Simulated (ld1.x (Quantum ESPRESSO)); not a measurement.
# Te: generating and testing a TM potential

Task: generate the file, and judge it by its errors in other configurations, its logarithmic derivatives, its ghosts and its cutoff.

Program: ld1.x (Quantum ESPRESSO) 7.5. Reference atom: PBE, scalar-relativistic, spherical and spin-unpolarised. All values are calculated.

## 1. The atom and the settings

The settings as typed:

| Quantity | Value |
| --- | --- |
| element | tellurium (Te, Z = 52) |
| type | norm-conserving Troullier–Martins (Kleinman–Bylander form) |
| frozen core | [Ar] 3d10 |
| valence charge | 24 |
| reference configuration | 4s2 4p6 4d10 5s2 5p3 (charge +1) |
| partial waves | 4s (bound): rc 0.95 bohr; 4p (bound): rc 1.40 bohr; 4d (bound): rc 1.15 bohr |
| occupied shells without a wave | 5p, 5s |
| local potential | all-electron potential smoothed inside 1.35 bohr (lloc = -2) |
| core correction | Bessel-smoothed model core inside 0.60 bohr |

## 2. Generation

Te.in

```
 &input
   title='Te', zed=52., rel=1, dft='PBE', iswitch=3,
   config='[Kr] 4d10 5s2 5p3',
   nld=3, rlderiv=1.55, eminld=-15.0, emaxld=5.0, deld=0.04
 /
 &inputp
   pseudotype=2, tm=.true., lloc=-2, rcloc=1.35,
   nlcc=.true., new_core_ps=.true., rcore=0.60,
   file_pseudopw='Te.UPF', file_wfcaegen='ae.wfc', file_wfcncgen='nc.wfc', file_beta='beta', file_chi='chi'
 /
3
4S  1  0   2.00   0.00  0.95  0.95  0.0
4P  2  1   6.00   0.00  1.40  1.40  0.0
4D  3  2  10.00   0.00  1.15  1.15  0.0
 &test
   configts(1)='4s2 4p6 4d10 5s2 5p3'
 /
```

Run with:

```bash
$ ld1.x < Te.in > Te.out
```

The output, Te.out (without the banner and most projector matrices):

```text
     Program LD1 v.7.5
     --------------------------- All-electron run ----------------------------

     Te
     scalar relativistic calculation

     atomic number is 52.00
     dft =PBE   lsd =0 sic =0 latt =0  beta=0.20 tr2=1.0E-14
     Exchange-correlation= PBE
                           (   1   4   3   4   0   0   0)
     mesh =1245 r(mesh) =  99.36066 a.u. xmin = -7.00 dx = 0.01250
     1 Ry =  13.60569312 eV, c = 137.03599908

     n l     nl                  e(Ry)          e(Ha)          e(eV)
     1 0     1S 1( 2.00)     -2325.3839     -1162.6919    -31638.4591
     2 0     2S 1( 2.00)      -357.1633      -178.5816     -4859.4538
     2 1     2P 1( 6.00)      -320.6826      -160.3413     -4363.1094
     3 0     3S 1( 2.00)       -71.6120       -35.8060      -974.3303
     3 1     3P 1( 6.00)       -59.7547       -29.8774      -813.0047
     4 0     4S 1( 2.00)       -12.7477        -6.3738      -173.4413
     4 1     4P 1( 6.00)        -9.0740        -4.5370      -123.4586
     3 2     3D 1(10.00)       -41.8315       -20.9157      -569.1459
     4 2     4D 1(10.00)        -3.7247        -1.8623       -50.6768
     5 0     5S 1( 2.00)        -1.7230        -0.8615       -23.4427
     5 1     5P 1( 3.00)        -1.0056        -0.5028       -13.6825

     final scf error:  4.4E-15 reached in  23 iterations

     Etot =  -13588.254684 Ry,   -6794.127342 Ha, -184877.623306 eV

     Ekin =   14237.474408 Ry,    7118.737204 Ha,  193710.707636 eV
     Encl =  -32837.559561 Ry,  -16418.779781 Ha, -446777.758296 eV
     Eh   =    5362.341150 Ry,    2681.170575 Ha,   72958.368114 eV
     Exc  =    -350.510681 Ry,    -175.255340 Ha,   -4768.940760 eV

     normalization and overlap integrals

     s(1S/1S) =  1.000000  <r> =   0.0278  <r2> =    0.0010  r(max) =   0.0178
     s(2S/2S) =  1.000000  <r> =   0.1198  <r2> =    0.0169  r(max) =   0.1014
     s(2P/2P) =  1.000000  <r> =   0.1048  <r2> =    0.0134  r(max) =   0.0810
     s(3S/3S) =  1.000000  <r> =   0.3221  <r2> =    0.1186  r(max) =   0.2934
     s(3P/3P) =  1.000000  <r> =   0.3202  <r2> =    0.1189  r(max) =   0.2861
     s(4S/4S) =  1.000000  <r> =   0.7646  <r2> =    0.6607  r(max) =   0.7038
     s(4P/4P) =  1.000000  <r> =   0.8210  <r2> =    0.7686  r(max) =   0.7399
     s(3D/3D) =  1.000000  <r> =   0.2968  <r2> =    0.1043  r(max) =   0.2372
     s(4D/4D) =  1.000000  <r> =   0.9704  <r2> =    1.1066  r(max) =   0.8076
     s(5S/5S) =  1.000000  <r> =   2.0317  <r2> =    4.6626  r(max) =   1.7749
     s(5P/5P) =  1.000000  <r> =   2.4821  <r2> =    7.0276  r(max) =   2.1144

     ------------------------ End of All-electron run ------------------------

     --------------------- Generating NC pseudopotential ---------------------

      Generating local potential from pseudized AE potential:
      Matching radius rcloc =   1.3500
      Enforcing V''(0)=0 (lloc=-2)

      Local pseudo, rcloc= 1.348 Estimated cut-off energy=    17.55 Ry

      Computing core charge for nlcc:

       r > 0.61 : true rho core
      Core charge pseudized with two Bessel functions
      Integrated core pseudo-charge :  15.64

      Wfc   4S  rcut= 0.950  Using Troullier-Martins method

      Wfc   4P  rcut= 1.417  Using Troullier-Martins method

      Wfc   4D  rcut= 1.160  Using Troullier-Martins method

     ------------------- End of pseudopotential generation -------------------

     [... the all-electron block is printed once more ...]


     Computing logarithmic derivative in   1.55663

       Warning: n=1, l=0 expected 0 nodes, found 1
       Setting wfc to zero for this iteration
       (This warning will only be printed once per wavefunction)

       Warning: n=2, l=1 expected 0 nodes, found 1
       Setting wfc to zero for this iteration
       (This warning will only be printed once per wavefunction)

     Computing logarithmic derivative in   1.55663
     Computing the partial wave expansion
     R is outside the sphere for l=    0 j= 0.00
     R is outside the sphere for l=    1 j= 0.00
     R is outside the sphere for l=    2 j= 0.00

     ---------------------- Testing the pseudopotential ----------------------

     Te
     scalar relativistic calculation

     atomic number is 52.00   valence charge is 24.00
     dft =PBE   lsd =0 sic =0 latt =0  beta=0.20 tr2=1.0E-14
     mesh =1245 r(mesh) =  99.36066 xmin = -7.00 dx = 0.01250

     n l     nl             e AE (Ry)        e PS (Ry)    De AE-PS (Ry)
     1 0     4S   1( 2.00)      -12.74770      -12.74783        0.00014
     2 1     4P   1( 6.00)       -9.07404       -9.07404       -0.00000
     3 2     4D   1(10.00)       -3.72467       -3.72472        0.00004
     2 0     5S   1( 2.00)       -1.72300       -1.88736        0.16436  !
     3 1     5P   1( 3.00)       -1.00564       -0.99431       -0.01134  !

     eps = 6.0E-15  iter = 18

     Etot =  -13588.254684 Ry,   -6794.127342 Ha, -184877.623306 eV
     Etotps =  -590.249156 Ry,    -295.124578 Ha,   -8030.748889 eV

     Ekin =     195.724398 Ry,      97.862199 Ha,    2662.966093 eV
     Encl =   -1016.494919 Ry,    -508.247459 Ha,  -13830.117929 eV
     Ehrt =     427.536894 Ry,     213.768447 Ha,    5816.935772 eV
     Ecxc =     -97.126410 Ry,     -48.563205 Ha,   -1321.472123 eV
     (Ecc =     -49.121457 Ry,     -24.560729 Ha,    -668.331472 eV)
     Epseu=     -99.889119 Ry,     -49.944560 Ha,   -1359.060703 eV

     ---------------------- End of pseudopotential test ----------------------
```

Run time: 1.4 s. Hardware: 1 thread of Neoverse-V2, shared host. (Generation and the later configuration tests together.)

All-electron and pseudo partial waves u(r) = r·R(r), from the program's wave files:

| r (bohr) | 4s AE | 4s PS |
| --- | --- | --- |
| 0.070 | 0.4832 | 0.0861 |
| 0.140 | -0.0204 | 0.1791 |
| 0.210 | -0.6848 | 0.2863 |
| 0.280 | -0.6906 | 0.4149 |
| 0.350 | -0.2507 | 0.5701 |
| 0.420 | 0.3077 | 0.7514 |
| 0.490 | 0.7888 | 0.9468 |
| 0.560 | 1.1195 | 1.1304 |
| 0.630 | 1.2971 | 1.2667 |
| 0.700 | 1.3489 | 1.3268 |
| 0.770 | 1.3117 | 1.3044 |
| 0.840 | 1.2185 | 1.2176 |
| 0.910 | 1.0955 | 1.0954 |
| 0.980 | 0.9613 | 0.9613 |
| 1.050 | 0.8280 | 0.8280 |
| 1.120 | 0.7030 | 0.7030 |
| 1.190 | 0.5900 | 0.5900 |
| 1.260 | 0.4907 | 0.4907 |
| 1.330 | 0.4050 | 0.4050 |
| 1.400 | 0.3321 | 0.3321 |
| 1.470 | 0.2710 | 0.2710 |
| 1.540 | 0.2202 | 0.2202 |
| 1.610 | 0.1783 | 0.1783 |
| 1.680 | 0.1439 | 0.1439 |
| 1.750 | 0.1157 | 0.1157 |
| 1.820 | 0.0929 | 0.0929 |

## 3. Testing the new file in other configurations

Te.test.in

```
 &input
   title='Te', zed=52., rel=1, dft='PBE', iswitch=2,
   config='[Kr] 4d10 5s2 5p3'
 /
 &test
   file_pseudo='Te.UPF', nconf=8,
   configts(1)='4s2 4p6 4d10 5s2 5p3',
   configts(2)='4s2 4p6 4d10 5s2 5p4',
   configts(3)='4s2 4p6 4d10 5s2 5p2',
   configts(4)='4s2 4p6 4d10 5s2 5p1',
   configts(5)='4s2 4p6 4d9 5s2 5p5',
   configts(6)='4s2 4p6 4d10 5s1 5p4',
   configts(7)='4s2 4p6 4d10 5s2 5p3.5',
   configts(8)='4s2 4p5 4d10 5s2 5p4'
 /
```

Run with:

```bash
$ ld1.x < Te.test.in > Te.test.out
```

Te.test.out, the pseudopotential blocks, each with the warnings that came before it:

```text
     Warning: n=1, l=0 expected 0 nodes, found 1
     Warning: n=2, l=1 expected 0 nodes, found 1
     ---------------------- Testing the pseudopotential ----------------------

     Te
     scalar relativistic calculation

     atomic number is 52.00   valence charge is 24.00
     dft =PBE   lsd =0 sic =0 latt =0  beta=0.20 tr2=1.0E-14
     mesh =1245 r(mesh) =  99.36066 xmin = -7.00 dx = 0.01250

     n l     nl             e AE (Ry)        e PS (Ry)    De AE-PS (Ry)
     1 0     4S   1( 2.00)      -12.74770      -12.74783        0.00014
     2 1     4P   1( 6.00)       -9.07404       -9.07404       -0.00000
     3 2     4D   1(10.00)       -3.72467       -3.72472        0.00004
     2 0     5S   1( 2.00)       -1.72300       -1.88736        0.16436  !
     3 1     5P   1( 3.00)       -1.00564       -0.99431       -0.01134  !

     eps = 1.0E-14  iter = 16

     Etot =  -13588.254684 Ry,   -6794.127342 Ha, -184877.623306 eV
     Etotps =  -590.249155 Ry,    -295.124577 Ha,   -8030.748867 eV

     Ekin =     195.724399 Ry,      97.862199 Ha,    2662.966107 eV
     Encl =   -1016.494918 Ry,    -508.247459 Ha,  -13830.117911 eV
     Ehrt =     427.536893 Ry,     213.768446 Ha,    5816.935759 eV
     Ecxc =     -97.126410 Ry,     -48.563205 Ha,   -1321.472122 eV
     (Ecc =     -49.121457 Ry,     -24.560729 Ha,    -668.331472 eV)
     Epseu=     -99.889119 Ry,     -49.944560 Ha,   -1359.060700 eV

     ---------------------- End of pseudopotential test ----------------------

     ---------------------- Testing the pseudopotential ----------------------

     Te
     [...]
     n l     nl             e AE (Ry)        e PS (Ry)    De AE-PS (Ry)
     1 0     4S   1( 2.00)      -12.08227      -12.08093       -0.00134
     2 1     4P   1( 6.00)       -8.40892       -8.40722       -0.00170
     3 2     4D   1(10.00)       -3.06146       -3.05920       -0.00226
     2 0     5S   1( 2.00)       -1.11044       -1.25692        0.14649  !
     3 1     5P   1( 4.00)       -0.43754       -0.41647       -0.02108  !

     eps = 9.3E-15  iter = 17

     Etot =  -13588.969734 Ry,   -6794.484867 Ha, -184887.352059 eV
     Etotps =  -590.947603 Ry,    -295.473802 Ha,   -8040.251740 eV
     dEtot_ae =      -0.715050 Ry
     dEtot_ps =      -0.698448 Ry,   Delta E=      -0.016602 Ry

     [...]
     ---------------------- End of pseudopotential test ----------------------

     ---------------------- Testing the pseudopotential ----------------------

     Te
     [...]
     n l     nl             e AE (Ry)        e PS (Ry)    De AE-PS (Ry)
     1 0     4S   1( 2.00)      -13.51021      -13.51208        0.00188
     2 1     4P   1( 6.00)       -9.83581       -9.83790        0.00209
     3 2     4D   1(10.00)       -4.48250       -4.48555        0.00306
     2 0     5S   1( 2.00)       -2.40445       -2.59539        0.19094  !
     3 1     5P   1( 2.00)       -1.63930       -1.64363        0.00433

     eps = 6.7E-15  iter = 19

     Etot =  -13586.937253 Ry,   -6793.468626 Ha, -184859.698745 eV
     Etotps =  -588.935318 Ry,    -294.467659 Ha,   -8012.873205 eV
     dEtot_ae =       1.317431 Ry
     dEtot_ps =       1.313837 Ry,   Delta E=       0.003594 Ry

     [...]
     ---------------------- End of pseudopotential test ----------------------

     ---------------------- Testing the pseudopotential ----------------------

     Te
     [...]
     n l     nl             e AE (Ry)        e PS (Ry)    De AE-PS (Ry)
     1 0     4S   1( 2.00)      -14.35215      -14.35392        0.00177
     2 1     4P   1( 6.00)      -10.67646      -10.67895        0.00249
     3 2     4D   1(10.00)       -5.31680       -5.32159        0.00479
     2 0     5S   1( 2.00)       -3.13782       -3.36287        0.22505  !
     3 1     5P   1( 1.00)       -2.32305       -2.34823        0.02518  !

     eps = 3.8E-15  iter = 18

     Etot =  -13584.960316 Ry,   -6792.480158 Ha, -184832.801151 eV
     Etotps =  -586.943512 Ry,    -293.471756 Ha,   -7985.773299 eV
     dEtot_ae =       3.294368 Ry
     dEtot_ps =       3.305643 Ry,   Delta E=      -0.011276 Ry

     [...]
     ---------------------- End of pseudopotential test ----------------------

     ---------------------- Testing the pseudopotential ----------------------

     Te
     [...]
     n l     nl             e AE (Ry)        e PS (Ry)    De AE-PS (Ry)
     1 0     4S   1( 2.00)      -12.62326      -12.61026       -0.01299  !
     2 1     4P   1( 6.00)       -8.92551       -8.91631       -0.00919  !
     3 2     4D   1( 9.00)       -3.51714       -3.50950       -0.00764  !
     2 0     5S   1( 2.00)       -1.24575       -1.43003        0.18428  !
     3 1     5P   1( 5.00)       -0.51555       -0.48917       -0.02639  !

     eps = 6.1E-15  iter = 23

     Etot =  -13586.157940 Ry,   -6793.078970 Ha, -184849.095647 eV
     Etotps =  -588.115892 Ry,    -294.057946 Ha,   -8001.724345 eV
     dEtot_ae =       2.096744 Ry
     dEtot_ps =       2.133263 Ry,   Delta E=      -0.036519 Ry

     [...]
     ---------------------- End of pseudopotential test ----------------------

     ---------------------- Testing the pseudopotential ----------------------

     Te
     [...]
     n l     nl             e AE (Ry)        e PS (Ry)    De AE-PS (Ry)
     1 0     4S   1( 2.00)      -12.85321      -12.92116        0.06795  !
     2 1     4P   1( 6.00)       -9.17871       -9.24345        0.06474  !
     3 2     4D   1(10.00)       -3.82493       -3.87821        0.05327  !
     2 0     5S   1( 1.00)       -1.78038       -1.97832        0.19794  !
     3 1     5P   1( 4.00)       -1.05093       -1.04955       -0.00138

     eps = 4.3E-15  iter = 17

     Etot =  -13587.531278 Ry,   -6793.765639 Ha, -184867.780870 eV
     Etotps =  -589.338370 Ry,    -294.669185 Ha,   -8018.357001 eV
     dEtot_ae =       0.723406 Ry
     dEtot_ps =       0.910785 Ry,   Delta E=      -0.187380 Ry

     [...]
     ---------------------- End of pseudopotential test ----------------------

     ---------------------- Testing the pseudopotential ----------------------

     Te
     [...]
     n l     nl             e AE (Ry)        e PS (Ry)    De AE-PS (Ry)
     1 0     4S   1( 2.00)      -12.40126      -12.40042       -0.00085
     2 1     4P   1( 6.00)       -8.72781       -8.72669       -0.00111
     3 2     4D   1(10.00)       -3.37963       -3.37822       -0.00141
     2 0     5S   1( 2.00)       -1.40661       -1.56076        0.15415  !
     3 1     5P   1( 3.50)       -0.71205       -0.69498       -0.01707  !

     eps = 2.7E-16  iter = 24

     Etot =  -13588.683276 Ry,   -6794.341638 Ha, -184883.454598 eV
     Etotps =  -590.670690 Ry,    -295.335345 Ha,   -8036.484150 eV
     dEtot_ae =      -0.428592 Ry
     dEtot_ps =      -0.421535 Ry,   Delta E=      -0.007057 Ry

     [...]
     ---------------------- End of pseudopotential test ----------------------

     ---------------------- Testing the pseudopotential ----------------------

     Te
     [...]
     n l     nl             e AE (Ry)        e PS (Ry)    De AE-PS (Ry)
     1 0     4S   1( 2.00)      -13.40108      -13.38912       -0.01196  !
     2 1     4P   1( 5.00)       -9.69548       -9.68836       -0.00712  !
     3 2     4D   1(10.00)       -4.26916       -4.25758       -0.01158  !
     2 0     5S   1( 2.00)       -1.89190       -2.10398        0.21208  !
     3 1     5P   1( 4.00)       -1.11628       -1.09487       -0.02141  !

     eps = 4.2E-15  iter = 20

     Etot =  -13579.935946 Ry,   -6789.967973 Ha, -184764.441105 eV
     Etotps =  -581.911786 Ry,    -290.955893 Ha,   -7917.313184 eV
     dEtot_ae =       8.318738 Ry
     dEtot_ps =       8.337369 Ry,   Delta E=      -0.018631 Ry

     [...]
     ---------------------- End of pseudopotential test ----------------------
```

Energies count from the reference configuration 4s2 4p6 4d10 5s2 5p3; the error is all-electron less pseudo.

| valence configuration | charge | ΔE all-electron (eV) | error AE − PS (meV) |
| --- | --- | --- | --- |
| 4s2 4p6 4d10 5s2 5p4 | 0 | -9.729 | -226 |
| 4s2 4p6 4d10 5s2 5p2 | +2 | 17.925 | +49 |
| 4s2 4p6 4d10 5s2 5p1 | +3 | 44.822 | -153 |
| 4s2 4p6 4d9 5s2 5p5 | 0 | 28.528 | -497 |
| 4s2 4p6 4d10 5s1 5p4 | +1 | 9.842 | -2549 |
| 4s2 4p6 4d10 5s2 5p3.5 | +0.5 | -5.831 | -96 |
| 4s2 4p5 4d10 5s2 5p4 | +1 | 113.182 | -253 |

## 4. Logarithmic derivatives

Taken from the files of the generation run. The phase is arctan(r·u′/u) with u = r·R, unwrapped, with energies in Ry. A pole is an energy at which the radial function vanishes at the test radius. The pseudo phase is shifted by a multiple of π to meet the all-electron one at the reference energy. Levels narrower than the energy grid can be missing from the poles. The last column is the largest difference on the grid between −1 and +1 Ry.

| channel | radius (bohr) | reference (Ry) | poles AE | poles PS | window around the reference with phases within 0.05 rad (Ry) | largest difference near zero (rad) |
| --- | --- | --- | --- | --- | --- | --- |
| s | 1.56 | -12.75 | -12.47 | -12.47, 3.77 | below -3.6 | 0.670 |
| p | 1.56 | -9.07 | -8.58 | -8.58 | below 0.7 | 0.056 |
| d | 1.56 | -3.72 | -2.61 | -2.60 | below 3.1 | 0.012 |

Phases (rad) along the scan:

| E (Ry) | s AE | s PS | d AE | d PS |
| --- | --- | --- | --- | --- |
| -15.00 | 1.331 | 1.331 | 1.390 | 1.390 |
| -14.04 | 1.272 | 1.272 | 1.382 | 1.382 |
| -13.08 | 0.405 | 0.403 | 1.373 | 1.373 |
| -12.12 | -1.655 | -1.655 | 1.362 | 1.363 |
| -11.16 | -1.732 | -1.732 | 1.350 | 1.350 |
| -10.20 | -1.766 | -1.767 | 1.334 | 1.335 |
| -9.24 | -1.793 | -1.794 | 1.314 | 1.315 |
| -8.28 | -1.819 | -1.821 | 1.286 | 1.287 |
| -7.32 | -1.848 | -1.851 | 1.244 | 1.246 |
| -6.36 | -1.883 | -1.889 | 1.171 | 1.173 |
| -5.40 | -1.929 | -1.940 | 0.992 | 0.996 |
| -4.44 | -1.991 | -2.015 | 0.076 | 0.082 |
| -3.48 | -2.086 | -2.138 | -1.327 | -1.326 |
| -2.52 | -2.241 | -2.376 | -1.585 | -1.583 |
| -1.56 | -2.531 | -2.913 | -1.686 | -1.683 |
| -0.60 | -3.075 | -3.745 | -1.753 | -1.747 |
| 0.36 | -3.727 | -4.242 | -1.813 | -1.803 |
| 1.32 | -4.133 | -4.467 | -1.879 | -1.863 |
| 2.28 | -4.343 | -4.591 | -1.964 | -1.937 |
| 3.24 | -4.463 | -4.674 | -2.094 | -2.041 |
| 4.20 | -4.540 | -4.741 | -2.324 | -2.210 |

## 5. Cutoff and ghost test in a Bessel basis

This step uses the generator's waves and projectors in a separate script. Basis: spherical Bessel functions vanishing at 20 bohr, q² up to the cutoff; potential fixed at the reference.

All-electron valence levels (Ry): 4s -12.7477, 5s -1.7230, 4p -9.0740, 5p -1.0056, 4d -3.7247. The lowest levels of each channel (Ry) by cutoff; the last column sums, over occupied levels, occupation times the distance from the level at 400 Ry. A positive value at high cutoff is not a bound level.

| cutoff (Ry) | s #1 | s #2 | p #1 | p #2 | d #1 | f #1 | Σ f·Δε (mRy) |
| --- | --- | --- | --- | --- | --- | --- | --- |
| 8 | -10.8294 | -1.3280 | -4.3093 | -0.5073 | -0.6751 | -0.0578 | 65508.2 |
| 25 | -11.8496 | -1.8666 | -8.5302 | -0.9175 | -1.9879 | -0.0579 | 22706.3 |
| 50 | -12.4885 | -1.8853 | -9.0702 | -0.9940 | -3.3927 | -0.0580 | 3874.3 |
| 100 | -12.6872 | -1.8879 | -9.0741 | -0.9946 | -3.7223 | -0.0580 | 150.3 |
| 180 | -12.7447 | -1.8881 | -9.0742 | -0.9947 | -3.7250 | -0.0580 | 7.1 |
| 300 | -12.7476 | -1.8881 | -9.0742 | -0.9947 | -3.7251 | -0.0580 | 0.4 |
| 400 | -12.7478 | -1.8881 | -9.0742 | -0.9947 | -3.7251 | -0.0580 | 0.0 |

The sum stays within 10 mRy from 180 Ry and within 1 mRy from 300 Ry. The sum leaves out empty levels, which can need more. Ghost test: no level below the all-electron spectrum of its channel (s, p, d, f tested).

## 6. What came out

| quantity | value |
| --- | --- |
| cutoffs for 10 and 1 mRy, occupied levels | 180 Ry and 300 Ry |
| bound ghosts | none found |
| largest miss of a reference level | 2236 meV (5s) |
| largest test error (AE − PS) | -2549 meV, for 4s2 4p6 4d10 5s1 5p4 |
| largest phase difference near zero energy, channels read | 0.670 rad |

**Reading.** Already in the reference configuration the 5s level is off by 2236 meV; it has no partial wave or projector of its own. The worst unpolarised test, 4s2 4p6 4d10 5s1 5p4, is off by 2549 meV on 9.8 eV; by total energies transferability rates as poor. It counts as very hard, with 180 Ry needed at the looser tolerance. The slowest occupied level is 4s: taken alone it needs 300 Ry to come within 1 mRy, against 110 Ry for 4d. The Bessel-basis test finds no level below the valence levels. Of the channels read, s scatters worst near zero energy, by up to 0.67 rad.
